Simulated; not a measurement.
# GeF5: what a guessed cell relaxes into

The task: take a trial cell of GeF5 to zero force and stress.

Program: an electronic-structure code. Level of theory: DFT PBE, scalar-relativistic, plane waves, PAW. These are calculated values, not measurements.

## 1. The system as given

The structure is cubic, space group F-43m (No. 216). Conventional cell: a = 7.021 Å, b = 7.021 Å, c = 7.021 Å, α = 90.00°, β = 90.00°, γ = 90.00°. Ge (site symmetry -43m) is surrounded by 16 F at 2.91 to 3.04 Å. Around F (site symmetry -43m) lie 12 F at 2.91 Å and 4 Ge at 3.04 Å. Around F (site symmetry 3m) lie 9 F at 2.48 to 2.91 Å and 3 Ge at 2.91 Å.

Structure file:

```cif
data_structure
_symmetry_space_group_name_H-M 'P 1'
_symmetry_Int_Tables_number 1
_cell_length_a 4.9644
_cell_length_b 4.9644
_cell_length_c 4.9644
_cell_angle_alpha 60.000
_cell_angle_beta 60.000
_cell_angle_gamma 60.000
_cell_volume 86.52
loop_
_atom_site_label
_atom_site_type_symbol
_atom_site_fract_x
_atom_site_fract_y
_atom_site_fract_z
_atom_site_occupancy
Ge1 Ge 0.00000 0.00000 0.00000 1
F1 F 0.75000 0.75000 0.75000 1
F2 F 0.37500 0.37500 0.87500 1
F3 F 0.37500 0.87500 0.37500 1
F4 F 0.87500 0.37500 0.37500 1
F5 F 0.37500 0.37500 0.37500 1
```

Recipe of the guess: species swapped into a database cell of ZrNi5 (F-43m, No. 216), with Ge on the Zr sites and F on the Ni sites. The dimensions are guesses.

## 2. Probe: one point on a coarse mesh

input.yaml

```yaml
crystal:
  lattice:
    - [0.0, 3.51038095, 3.51038095]
    - [3.51038095, 0.0, 3.51038095]
    - [3.51038095, 3.51038095, 0.0]
  atoms:
    - { symbol: Ge, position: [0.0, 0.0, 0.0] }
    - { symbol: F, position: [0.75, 0.75, 0.75] }
    - { symbol: F, position: [0.375, 0.375, 0.875] }
    - { symbol: F, position: [0.375, 0.875, 0.375] }
    - { symbol: F, position: [0.875, 0.375, 0.375] }
    - { symbol: F, position: [0.375, 0.375, 0.375] }
basis:
  ecutwfc: 420
kpoints:
  mp_grid: { grid: [4, 4, 4] }
hamiltonian:
  xc: pbe
scf:
  occupations: { method: gaussian, width: 0.1 }
  lower_state_search: "off"
output:
  forces: true
  stress: true
  eigenvalues: true
```

On the command line:

```
dft run input.yaml --threads 1 --pin off --max-ram 2560MiB --backend cpu --events-out ev --progress --plain --runs-dir out
```

Log (excerpt; [...] marks lines left out):

```text
Warning: RAYON_NUM_THREADS=1 ignored (pool sized by the plan → 1); use --threads N
[...]
Pseudopotentials: kind: paw
Pseudopotential: Ge, paw, valence charge 14, recommended cutoff 420 eV (normal), Ge.paw
Pseudopotential: F, paw, valence charge 7, recommended cutoff 420 eV (normal), F.paw
Functional definition: PBE
[...]
Crystal: 6 atoms, lattice volume = 86.515 Å³
Basis set: ecut = 420 eV, 1687 PW (Γ), exchange–correlation on 72×72×72 points (8 copies of the dense FFT grid, shifted against one another)
Bands: 31, of which v1, the nominal top of the filled ones, is band 25 counted from 1 (24 counted from 0)
Symmetry: 24 space group operations
Space group: F-43m (ITA 216), of the structure as read, at distance tolerance 4.4e-5 Å
k-points: 8 of 64 (time reversal used)
[...]
SCF iter   1: F=—  HF=-8324.189303 eV  |F-HF|=—  |Δ(HF+E_count)|=         —  Δρ=2.19e-2  dr2=5.42e-1  ethr=1.77e-3  ⟨swp⟩=5.4  Hψ=959  notcnv=0  defer=2
[...]
SCF iter   9: F=-8324.154975 eV  HF=-8324.154975 eV  |F-HF|=7.22e-10  |Δ(HF+E_count)|=   1.50e-7  Δρ=5.52e-6  dr2=3.56e-8  ethr=2.04e-10  ⟨swp⟩=8.9  Hψ=927  notcnv=0
[...]
SCF converged after 9 iterations
Free energy (F): -8324.154975 eV
[...]
E sigma→0 (E₀):  -8324.114768 eV
Entropy (-TS):   -0.080414 eV (-13.402 meV/atom)
Fermi energy:    0.019280 eV
[...]
--- Forces (eV/Å), atoms counted from 1 ---
  atom   1  Ge    -0.00000000     0.00000000     0.00000000
  atom   2  F     -0.00000000     0.00000000     0.00000000
  atom   3  F      0.07398490     0.07398490    -0.07398490
  atom   4  F      0.07398490    -0.07398490     0.07398490
  atom   5  F     -0.07398490     0.07398490     0.07398490
  atom   6  F     -0.07398490    -0.07398490    -0.07398490
[...]
--- Stress (GPa, compression-positive) ---
       -9.347205      -0.000000       0.000000
        0.000000      -9.347205      -0.000000
        0.000000      -0.000000      -9.347205
  P = ⅓ Tr σ = -9.3472 GPa (-93.472 kbar)
--- Band table (eV; the first three rows and the last of 8) ---
[...]
```

It took 4 s on 1 thread of Intel Xeon at 2.50GHz (Skylake/Cascade Lake), shared host; peak memory 0.33 GiB.

The probe gives pressure -9.3 GPa, largest force 0.13 eV/Å, gap on this mesh none (metal). A cheap, loose relaxation comes first.

## 3. Coarse relaxation

Changes to input.yaml since step 2:

```diff
@@ -25 +25,6 @@
   eigenvalues: true
+relax:
+  adjacent_minimum: "off"
+  f_tol: 0.04
+  max_steps: 70
+  cell: { stress_tol: 0.4 }
```

On the command line:

```
dft run input.yaml --threads 1 --pin off --max-ram 2560MiB --backend cpu --events-out ev --progress --plain --runs-dir out
```

Log:

```text
Warning: RAYON_NUM_THREADS=1 ignored (pool sized by the plan → 1); use --threads N
Engine: dft, x86_64-unknown-linux-gnu
Pseudopotentials: kind: paw
Pseudopotential: Ge, paw, valence charge 14, recommended cutoff 420 eV (normal), Ge.paw
Pseudopotential: F, paw, valence charge 7, recommended cutoff 420 eV (normal), F.paw
Functional definition: PBE
  parameter kappa = 0.804
  parameter beta = 0.06672455060314922
  exchange = pbe_x(kappa = kappa, mu = beta*pi^2/3)
  correlation = pbe_c(beta = beta)
Crystal: 6 atoms, lattice volume = 86.515 Å³
Basis set: ecut = 420 eV, 1687 PW (Γ), exchange–correlation on 72×72×72 points (8 copies of the dense FFT grid, shifted against one another)
Bands: 31, of which v1, the nominal top of the filled ones, is band 25 counted from 1 (24 counted from 0)
Symmetry: 24 space group operations
Space group: F-43m (ITA 216), of the structure as read, at distance tolerance 4.4e-5 Å
k-points: 8 of 64 (time reversal used)
Non-local potential: Ge, projectors of the file, l = 0: 2, l = 1: 2, l = 2: 3, l = 3: 1
Non-local potential: F, projectors of the file, l = 0: 2, l = 1: 2, l = 2: 1
PAW form: soft (Blöchl's): semilocal exchange-correlation on the pseudo side does not see the compensation charge
PAW one-centre angular grid: Ge, 590 points (default); XC on 64 Gauss nodes
PAW one-centre angular grid: F, 110 points (default); XC on 64 Gauss nodes
Initial density: superposition of atomic densities (neutral atoms: chi_scale 0, normalization atom), corrected by the library's trained network
Initial wavefunctions: pseudopotential atomic-orbital guess
Functional: x = pbe(κ = 0.804, μ = 0.2195149727645171), c = pbe(β = 0.06672455060314922)
SCF iter   1: F=—  HF=-8324.189303 eV  |F-HF|=—  |Δ(HF+E_count)|=         —  Δρ=2.19e-2  dr2=5.42e-1  ethr=1.77e-3  ⟨swp⟩=5.4  Hψ=959  notcnv=0  defer=2
preconditioner: auto → Kerker (q_TF=auto, 2.482 Å⁻¹)  [metal: Δε(μ)=0.089 eV  Ē_g=16.423 eV  σ=0.100 eV  W_gap=0.41  n_scr=14 (ndim 8)  ℏωp=27.9 eV  f_vac=0.000  D(μ)=13.47/eV (n_scr^D=228)]
SCF iter   2: F=—  HF=-8324.165593 eV  |F-HF|=—  |Δ(HF+E_count)|=   2.37e-2  Δρ=1.01e-2  dr2=1.20e-1  ethr=1.11e-3  ⟨swp⟩=1.2  Hψ=314  notcnv=0  defer=5
SCF iter   3: F=—  HF=-8324.156598 eV  |F-HF|=—  |Δ(HF+E_count)|=   9.00e-3  Δρ=1.34e-3  dr2=4.62e-3  ethr=2.45e-4  ⟨swp⟩=1.0  Hψ=240  notcnv=0  defer=7
SCF iter   4: F=—  HF=-8324.155422 eV  |F-HF|=—  |Δ(HF+E_count)|=   1.18e-3  Δρ=7.48e-4  dr2=1.22e-3  ethr=9.44e-6  ⟨swp⟩=1.9  Hψ=255  notcnv=0  defer=7
SCF iter   5: F=—  HF=-8324.155041 eV  |F-HF|=—  |Δ(HF+E_count)|=   3.81e-4  Δρ=6.42e-4  dr2=3.22e-4  ethr=2.49e-6  ⟨swp⟩=2.0  Hψ=376  notcnv=0  defer=8
SCF iter   6: F=—  HF=-8324.154969 eV  |F-HF|=—  |Δ(HF+E_count)|=   7.21e-5  Δρ=1.45e-4  dr2=1.19e-5  ethr=6.58e-7  ⟨swp⟩=2.0  Hψ=346  notcnv=0  defer=8
SCF iter   7: F=—  HF=-8324.154975 eV  |F-HF|=—  |Δ(HF+E_count)|=   6.26e-6  Δρ=7.48e-5  dr2=4.63e-6  ethr=2.42e-8  ⟨swp⟩=2.0  Hψ=403  notcnv=0  defer=8
SCF iter   8: F=—  HF=-8324.154975 eV  |F-HF|=—  |Δ(HF+E_count)|=   2.67e-8  Δρ=1.96e-5  dr2=3.07e-7  ethr=9.44e-9  ⟨swp⟩=2.0  Hψ=355  notcnv=0  defer=8
SCF iter   9: F=-8324.154975 eV  HF=-8324.154975 eV  |F-HF|=6.02e-10  |Δ(HF+E_count)|=   1.51e-7  Δρ=5.49e-6  dr2=3.55e-8  ethr=2.04e-10  ⟨swp⟩=8.9  Hψ=924  notcnv=0
SCF 1 converged in 9 iterations: F = -8324.154975 eV  dr2 = 3.55e-8
relax step   1: F+E_penalty+E_count = -8324.15497522 eV  Δ(F+E_penalty+E_count) = +0.000e0 eV  max|allowed force component| = 7.398e-2 eV/Å  Δτ_max = 0.0000 Å  P = -9.347 GPa  Ω = 86.515 Å³  (9 SCF iters, dr2 threshold 1.00e-7 eV, accepted)
Crystal: 6 atoms, lattice volume = 74.469 Å³
Basis set: ecut = 420 eV, 1459 PW (Γ), exchange–correlation on 72×72×72 points (8 copies of the dense FFT grid, shifted against one another)
Initial density: handed on by an earlier stage of this run
Initial wavefunctions: those handed on with the density
SCF iter   1: F=—  HF=-8324.953298 eV  |F-HF|=—  |Δ(HF+E_count)|=         —  Δρ=4.46e-2  dr2=1.74e0  ethr=3.10e-3  ⟨swp⟩=4.6  Hψ=867  notcnv=0
preconditioner: auto → none  [insulator: Δε(μ)=0.150 eV  Ē_g=17.138 eV  σ=0.100 eV  W_gap=0.59  n_scr=14 (ndim 8)  ℏωp=30.1 eV  f_vac=0.000  D(μ)=8.55/eV (n_scr^D=112)  ε∞_Penn≈4.1]
SCF iter   2: F=—  HF=-8324.840703 eV  |F-HF|=—  |Δ(HF+E_count)|=   1.13e-1  Δρ=7.79e-2  dr2=5.03e0  ethr=3.10e-3  ⟨swp⟩=2.0  Hψ=343  notcnv=0  defer=8  recentre
SCF iter   3: F=—  HF=-8324.829877 eV  |F-HF|=—  |Δ(HF+E_count)|=   1.08e-2  Δρ=3.21e-2  dr2=9.37e-1  ethr=3.10e-3  ⟨swp⟩=1.4  Hψ=243  notcnv=0  defer=8
SCF iter   4: F=—  HF=-8324.766835 eV  |F-HF|=—  |Δ(HF+E_count)|=   6.30e-2  Δρ=1.97e-2  dr2=3.41e-1  ethr=1.91e-3  ⟨swp⟩=2.0  Hψ=341  notcnv=0  defer=8
SCF iter   5: F=—  HF=-8324.762302 eV  |F-HF|=—  |Δ(HF+E_count)|=   4.53e-3  Δρ=1.07e-2  dr2=1.03e-1  ethr=6.96e-4  ⟨swp⟩=1.0  Hψ=240  notcnv=0  defer=8
SCF iter   6: F=—  HF=-8324.760683 eV  |F-HF|=—  |Δ(HF+E_count)|=   1.62e-3  Δρ=5.00e-3  dr2=2.23e-2  ethr=2.10e-4  ⟨swp⟩=1.0  Hψ=240  notcnv=0  defer=8
SCF iter   7: F=—  HF=-8324.760223 eV  |F-HF|=—  |Δ(HF+E_count)|=   4.60e-4  Δρ=1.21e-3  dr2=1.33e-3  ethr=4.55e-5  ⟨swp⟩=1.0  Hψ=240  notcnv=0  defer=8
SCF iter   8: F=—  HF=-8324.760195 eV  |F-HF|=—  |Δ(HF+E_count)|=   2.79e-5  Δρ=1.97e-4  dr2=3.58e-5  ethr=2.71e-6  ⟨swp⟩=1.0  Hψ=240  notcnv=0  defer=8
SCF iter   9: F=—  HF=-8324.760201 eV  |F-HF|=—  |Δ(HF+E_count)|=   5.55e-6  Δρ=1.77e-5  dr2=2.89e-7  ethr=1.22e-9  ⟨swp⟩=8.2  Hψ=983  notcnv=0
SCF iter  10: F=-8324.760200 eV  HF=-8324.760201 eV  |F-HF|=2.79e-7  |Δ(HF+E_count)|=  5.11e-10  Δρ=1.78e-5  dr2=2.92e-7  ethr=5.91e-10  ⟨swp⟩=2.0  Hψ=706  notcnv=0
SCF 2 converged in 10 iterations: F = -8324.760200 eV  dr2 = 2.92e-7
relax step   2: F+E_penalty+E_count = -8324.76020023 eV  Δ(F+E_penalty+E_count) = -6.052e-1 eV  max|allowed force component| = 2.845e-2 eV/Å  Δτ_max = 0.0123 Å  P = -4.544 GPa  Ω = 74.469 Å³  energy of the carried Pulay correction = +5.765e-2 eV  (10 SCF iters, dr2 threshold 6.00e-7 eV, accepted)
Crystal: 6 atoms, lattice volume = 65.559 Å³
Basis set: ecut = 420 eV, 1243 PW (Γ), exchange–correlation on 72×72×72 points (8 copies of the dense FFT grid, shifted against one another)
iter 1 solved again at ethr=2.32e-3 eV; its pass at ethr=3.10e-3 eV (dr2=1.14e0 eV) is discarded
SCF iter   1: F=—  HF=-8325.010380 eV  |F-HF|=—  |Δ(HF+E_count)|=         —  Δρ=3.84e-2  dr2=1.14e0  ethr=2.32e-3  ⟨swp⟩=1.4  Hψ=1183  notcnv=0
preconditioner: auto → none  [insulator: Δε(μ)=0.177 eV  Ē_g=17.895 eV  σ=0.100 eV  W_gap=0.63  n_scr=14 (ndim 8)  ℏωp=32.1 eV  f_vac=0.000  D(μ)=8.47/eV (n_scr^D=136)  ε∞_Penn≈4.2]
SCF iter   2: F=—  HF=-8324.893731 eV  |F-HF|=—  |Δ(HF+E_count)|=   1.17e-1  Δρ=1.49e-2  dr2=1.02e-1  ethr=2.32e-3  ⟨swp⟩=2.0  Hψ=288  notcnv=0
SCF iter   3: F=—  HF=-8324.886225 eV  |F-HF|=—  |Δ(HF+E_count)|=   7.51e-3  Δρ=3.86e-3  dr2=1.25e-2  ethr=2.07e-4  ⟨swp⟩=1.0  Hψ=312  notcnv=0
SCF iter   4: F=—  HF=-8324.884778 eV  |F-HF|=—  |Δ(HF+E_count)|=   1.45e-3  Δρ=1.79e-3  dr2=1.80e-3  ethr=2.55e-5  ⟨swp⟩=1.0  Hψ=240  notcnv=0
SCF iter   5: F=—  HF=-8324.884675 eV  |F-HF|=—  |Δ(HF+E_count)|=   1.04e-4  Δρ=1.27e-3  dr2=1.10e-3  ethr=3.67e-6  ⟨swp⟩=1.0  Hψ=240  notcnv=0
SCF iter   6: F=—  HF=-8324.884647 eV  |F-HF|=—  |Δ(HF+E_count)|=   2.74e-5  Δρ=4.75e-4  dr2=1.61e-4  ethr=2.25e-6  ⟨swp⟩=1.0  Hψ=240  notcnv=0
SCF iter   7: F=—  HF=-8324.884647 eV  |F-HF|=—  |Δ(HF+E_count)|=   6.02e-7  Δρ=6.81e-5  dr2=3.62e-6  ethr=3.28e-7  ⟨swp⟩=1.0  Hψ=240  notcnv=0
SCF iter   8: F=—  HF=-8324.884646 eV  |F-HF|=—  |Δ(HF+E_count)|=   7.19e-8  Δρ=2.98e-5  dr2=6.89e-7  ethr=1.22e-9  ⟨swp⟩=8.6  Hψ=904  notcnv=0
SCF iter   9: F=-8324.884646 eV  HF=-8324.884646 eV  |F-HF|=4.74e-9  |Δ(HF+E_count)|=   2.04e-8  Δρ=2.52e-6  dr2=5.03e-9  ethr=1.22e-9  ⟨swp⟩=3.0  Hψ=515  notcnv=0
SCF 3 converged in 9 iterations: F = -8324.884646 eV  dr2 = 5.03e-9
relax step   3: F+E_penalty+E_count = -8324.88464644 eV  Δ(F+E_penalty+E_count) = -1.244e-1 eV  max|allowed force component| = 3.736e-2 eV/Å  Δτ_max = 0.0187 Å  P = +2.674 GPa  Ω = 65.559 Å³  energy of the carried Pulay correction = +1.062e-1 eV  (9 SCF iters, dr2 threshold 6.00e-7 eV, accepted)
[... 13 lines left out ...]
relax step   4: F+E_penalty+E_count = -8324.88992741 eV  Δ(F+E_penalty+E_count) = -5.281e-3 eV  max|allowed force component| = 1.169e-3 eV/Å  Δτ_max = 0.0067 Å  P = -0.245 GPa  Ω = 68.450 Å³  energy of the carried Pulay correction = +8.983e-2 eV  (8 SCF iters, dr2 threshold 6.00e-7 eV, accepted)
[... 12 lines left out ...]
relax step   5: F+E_penalty+E_count = -8324.86485244 eV  Δ(F+E_penalty+E_count) = +2.507e-2 eV  max|allowed force component| = 1.430e-3 eV/Å  Δτ_max = 0.0000 Å  P = -1.098 GPa  Ω = 68.450 Å³  stress off target by 1.10e0 GPa  SCF on the basis re-selected at this cell (its energy is not comparable with the rows above)  (7 SCF iters)
[... 12 lines left out ...]
relax step   6: F+E_penalty+E_count = -8324.87507640 eV  Δ(F+E_penalty+E_count) = -1.022e-2 eV  max|allowed force component| = 2.984e-4 eV/Å  Δτ_max = 0.0008 Å  P = +0.126 GPa  Ω = 67.307 Å³  energy of the carried Pulay correction = +6.713e-3 eV  (7 SCF iters, dr2 threshold 6.00e-7 eV, accepted)
iter 1 solved again at ethr=3.73e-8 eV; its pass at ethr=3.10e-3 eV (dr2=1.83e-5 eV) is discarded
SCF iter   1: F=—  HF=-8324.868181 eV  |F-HF|=—  |Δ(HF+E_count)|=         —  Δρ=2.30e-4  dr2=5.32e-6  ethr=3.73e-8  ⟨swp⟩=3.0  Hψ=1569  notcnv=0
preconditioner: auto → Kerker (q_TF=auto, 2.588 Å⁻¹)  [metal: Δε(μ)=0.008 eV  Ē_g=17.659 eV  σ=0.100 eV  W_gap=0.05  n_scr=14 (ndim 8)  ℏωp=31.7 eV  f_vac=0.000  D(μ)=11.63/eV (n_scr^D=180)]
SCF iter   2: F=—  HF=-8324.868210 eV  |F-HF|=—  |Δ(HF+E_count)|=   2.90e-5  Δρ=1.04e-4  dr2=1.12e-6  ethr=1.09e-8  ⟨swp⟩=2.0  Hψ=356  notcnv=0
SCF iter   3: F=—  HF=-8324.868211 eV  |F-HF|=—  |Δ(HF+E_count)|=   1.33e-6  Δρ=2.35e-5  dr2=1.17e-7  ethr=2.28e-9  ⟨swp⟩=2.9  Hψ=443  notcnv=0
iter 4 did not close the SCF: its close was put off for the readings that it lacked (scf_convergence_deferred on its scf_iter line)
SCF iter   4: F=-8324.868211 eV  HF=-8324.868211 eV  |F-HF|=2.80e-9  |Δ(HF+E_count)|=   6.46e-8  Δρ=2.55e-6  dr2=3.83e-9  ethr=2.38e-10  ⟨swp⟩=2.9  Hψ=459  notcnv=0
iter 5 did not close the SCF: its close was put off for the readings that it lacked (scf_convergence_deferred on its scf_iter line)
SCF iter   5: F=-8324.868211 eV  HF=-8324.868211 eV  |F-HF|=8.55e-11  |Δ(HF+E_count)|=  4.93e-10  Δρ=1.32e-6  dr2=1.00e-9  ethr=7.82e-12  ⟨swp⟩=2.0  Hψ=366  notcnv=0
SCF iter   6: F=-8324.868211 eV  HF=-8324.868211 eV  |F-HF|=1.00e-10  |Δ(HF+E_count)|=  3.40e-10  Δρ=7.56e-7  dr2=2.74e-10  ethr=2.04e-12  ⟨swp⟩=2.0  Hψ=744  notcnv=0
SCF 7 converged in 6 iterations: F = -8324.868211 eV  dr2 = 2.74e-10
relax step   7: F+E_penalty+E_count = -8324.86821132 eV  Δ(F+E_penalty+E_count) = +6.865e-3 eV  max|allowed force component| = 2.113e-4 eV/Å  Δτ_max = 0.0000 Å  P = -0.027 GPa  Ω = 67.307 Å³  stress off target by 2.67e-2 GPa  SCF on the basis re-selected at this cell (its energy is not comparable with the rows above)  (6 SCF iters)
basis re-selected at this cell: Δ(F+E_penalty+E_count) = +6.865e-3 eV, ΔP = -0.153 GPa vs the last step (what re-selecting the basis moved, of the pressure what is left beyond the Pulay correction that the steps carried, after the strain that the cell walked since its last selection, with what the two solves' SCF thresholds leave and, on support functions, any second-order correction that the steps lacked; it is no measure of the basis error at this ecutwfc). This SCF's stress stands 2.67e-2 GPa from its target on what of the cell is left free (relax.cell.stress_tol is 4.00e-1 GPa) and its largest allowed force component is 2.11e-4 eV/Å (relax.f_tol is 4.00e-2 eV/Å): within both
SCF converged after 6 iterations
Free energy (F): -8324.868211 eV
Harris-Foulkes:  -8324.868211 eV  (|F-HF|=1.00e-10)
Internal energy: -8324.810080 eV  (E = F + TS)
E sigma→0 (E₀):  -8324.839145 eV
Entropy (-TS):   -0.058132 eV (-9.689 meV/atom)
Fermi energy:    2.622859 eV
--- Per-component energies (eV) ---
  E_band       = -364.531958
  E_kinetic    = 1118.211693
  E_local      = -4608.466558  (includes V_loc(G=0)·N_el)
  E_nonlocal   = 778.804624
  E_hartree    = 1764.545660
  E_xc         = -465.449491
  E_vxc        = -563.398765  (∫ρ·V_xc dr)
  E_paw        = -3007.342192  (= ΣΔE_a)
  E_vpaw       = -618.784365  (= ΣTr[D̂ρ^β])
  E_aug_tail   = 0.010228  (compensation charges beyond the density's cutoff)
  E_ewald      = -3905.124045
  E_smearing   = -0.058132  (= −TS)
  E_closure    = -0.000000  (closes the sum)
  Σ components = -8324.868211   (vs F -8324.868211, Δ=0.00e0)
--- Forces (eV/Å), atoms counted from 1 ---
  atom   1  Ge    -0.00000000     0.00000000     0.00000000
  atom   2  F     -0.00000000     0.00000000    -0.00000000
  atom   3  F     -0.00021133    -0.00021133     0.00021133
  atom   4  F     -0.00021133     0.00021133    -0.00021133
  atom   5  F      0.00021133    -0.00021133    -0.00021133
  atom   6  F      0.00021133     0.00021133     0.00021133
  max |Σ_I F_I| component: 5.70e-17 eV/Å
--- Stress (GPa, compression-positive) ---
       -0.026743       0.000000       0.000000
        0.000000      -0.026743       0.000000
        0.000000      -0.000000      -0.026743
  P = ⅓ Tr σ = -0.0267 GPa (-0.267 kbar)
--- Band table (eV; the first three rows and the last of 8) ---
  k-point 0: bands = ["-20.7830", "-20.7830", "-20.7830", "-20.7810", "-20.7810", "-19.2817", "-17.4239", "-17.4239", "-17.4239", "-16.6086", "-2.6193", "-1.3872", "-1.0884", "-1.0884", "-1.0884", "0.0569", "0.0569", "1.8488", "1.8488", "1.8488", "2.3586", "2.3586", "2.3586", "2.8234", "2.8234", "2.8234", "8.4555", "8.4555", "8.4555", "17.8999", "19.1237"]
  k-point 1: bands = ["-20.7845", "-20.7834", "-20.7834", "-20.7808", "-20.7808", "-19.0915", "-17.6562", "-17.4287", "-17.4287", "-16.6250", "-2.6650", "-1.8879", "-0.9106", "-0.9106", "-0.0857", "0.0041", "0.0041", "1.8602", "1.8602", "1.9109", "2.1669", "2.1669", "2.3636", "2.6068", "2.8008", "2.8008", "7.9261", "8.6401", "8.6401", "18.0380", "18.9250"]
  k-point 2: bands = ["-20.7861", "-20.7842", "-20.7842", "-20.7802", "-20.7802", "-18.8035", "-17.9894", "-17.4334", "-17.4334", "-16.6369", "-3.0577", "-1.4339", "-0.8862", "-0.8862", "0.5294", "0.5294", "0.8296", "1.0605", "1.0605", "1.3732", "2.2937", "2.3359", "2.3359", "2.3687", "2.7987", "2.7987", "7.7605", "8.8359", "8.8359", "17.1599", "18.9195"]
  k-point 7: bands = ["-20.7873", "-20.7859", "-20.7821", "-20.7821", "-20.7799", "-18.4014", "-18.3374", "-17.4893", "-17.4570", "-16.6558", "-3.3912", "-0.7383", "-0.7224", "-0.4094", "0.2453", "0.2804", "0.6826", "0.7089", "1.6683", "1.7730", "1.8361", "2.2494", "2.4049", "2.4430", "2.4540", "2.4734", "8.2395", "8.5954", "8.8122", "17.6816", "18.1387"]
--- Relaxed structure (5 steps of the walk, 5 accepted, 2 SCFs on fresh bases) ---
  F+E_penalty+E_count = -8324.86821132 eV   max|allowed force component| = 2.113e-4 eV/Å   (the final SCF, on the basis selected at the relaxed cell)
  cell:  # Å, volume = 67.3066 Å³
    - [-1.1121079008272753e-32, 3.228562347785887, 3.228562347785887]
    - [3.228562347785887, -1.4872339528311617e-32, 3.228562347785887]
    - [3.228562347785887, 3.228562347785887, -9.700535694180996e-33]
  atoms:
    - { symbol: Ge, position: [-1.3512449424111853e-19, 1.325506943508111e-19, 9.39436959962058e-20] }
    - { symbol: F, position: [0.75, 0.75, 0.75] }
    - { symbol: F, position: [0.37503385114314114, 0.37503385114314114, 0.8748984465705768] }
    - { symbol: F, position: [0.37503385114314114, 0.8748984465705768, 0.37503385114314103] }
    - { symbol: F, position: [0.8748984465705768, 0.37503385114314114, 0.37503385114314103] }
    - { symbol: F, position: [0.37503385114314114, 0.37503385114314114, 0.37503385114314114] }
```

Wall time 28 s (1 thread of Intel Xeon at 2.50GHz (Skylake/Cascade Lake), shared host); peak memory 0.37 GiB.

Step by step:

```csv
step,E - E(step 1) (eV/cell),largest force component (eV/Å),pressure (GPa),volume (Å³)
1,0.0000,0.0740,-9.35,86.52
2,-0.6052,0.0285,-4.54,74.47
3,-0.7297,0.0374,2.67,65.56
4,-0.7350,0.0012,-0.25,68.45
5,-0.7099,0.0014,-1.10,68.45
6,-0.7201,0.0003,0.13,67.31
7,-0.7132,0.0002,-0.03,67.31
```

Step 1 is the start. Steps 5, 7 each repeat the geometry before them on a plane-wave basis chosen anew, so the energy can jump there without any move.

Lengths and angles in the start's conventional setting:

|  | before | after | change |
| --- | --- | --- | --- |
| a (Å) | 7.021 | 6.457 | -8.0 % |
| b (Å) | 7.021 | 6.457 | -8.0 % |
| c (Å) | 7.021 | 6.457 | -8.0 % |
| volume (Å³/atom) | 14.42 | 11.22 | -22.2 % |
| shortest distance (Å) | 2.482 | 2.282 | -8.1 % |
| space group (0.01 Å) | F-43m | F-43m | same |

The run keeps the 24 symmetry operations of the start, so it could not have lowered the symmetry.

[end of part 1 of 2]
